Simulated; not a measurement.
# Ca2SnO3: a trial structure relaxed, part 2 of 2

Aim: relax a trial structure of Ca2SnO3 and see where it ends.

DFT PBE, scalar-relativistic, plane waves, PAW.

### Step 4. Summary of results

The summary covers parts 1 to 2. Changes of volume or cell count from the first structure of part 1.

```
                                                                       quantity                                                                       value
                                         symmetry at the end (tolerance 0.05 Å)                                                space group P6/mmm (No. 191)
                                                              conventional cell  a = 6.058 Å, b = 6.058 Å, c = 3.094 Å, α = 90.00°, β = 90.00°, γ = 120.00°
                                                                         volume                                                               16.39 Å³/atom
energy over the elements (uncorrected; H, N, O, F and Cl as molecules), grey Sn                                                               -1.69 eV/atom
                                                                gap on the mesh                                                                none (metal)
```

What this shows: The space group P6/mmm (No. 191) is kept, and the volume per atom grows by 0.7 % from the first guess. A negative formation energy is needed for stability but isn't enough; other structures and compounds were not set against it here. No finished test with a distortion of lower symmetry is shown, so the end may be a saddle point.

Wall-clock times with 6 atoms in the input, where recorded: PBE single point, 10 s; PBE cell relaxation, 7.2 min. They ran on one thread of Intel Xeon at 2.5 GHz (Skylake/Cascade Lake). Launch command: `dft run input.yaml --threads 1 --pin off --max-ram 2560MiB --backend cpu --events-out ev --progress --plain --runs-dir out`. This isn't a like-for-like benchmark. The hosts were shared, so the times are rough. The program was a development build.
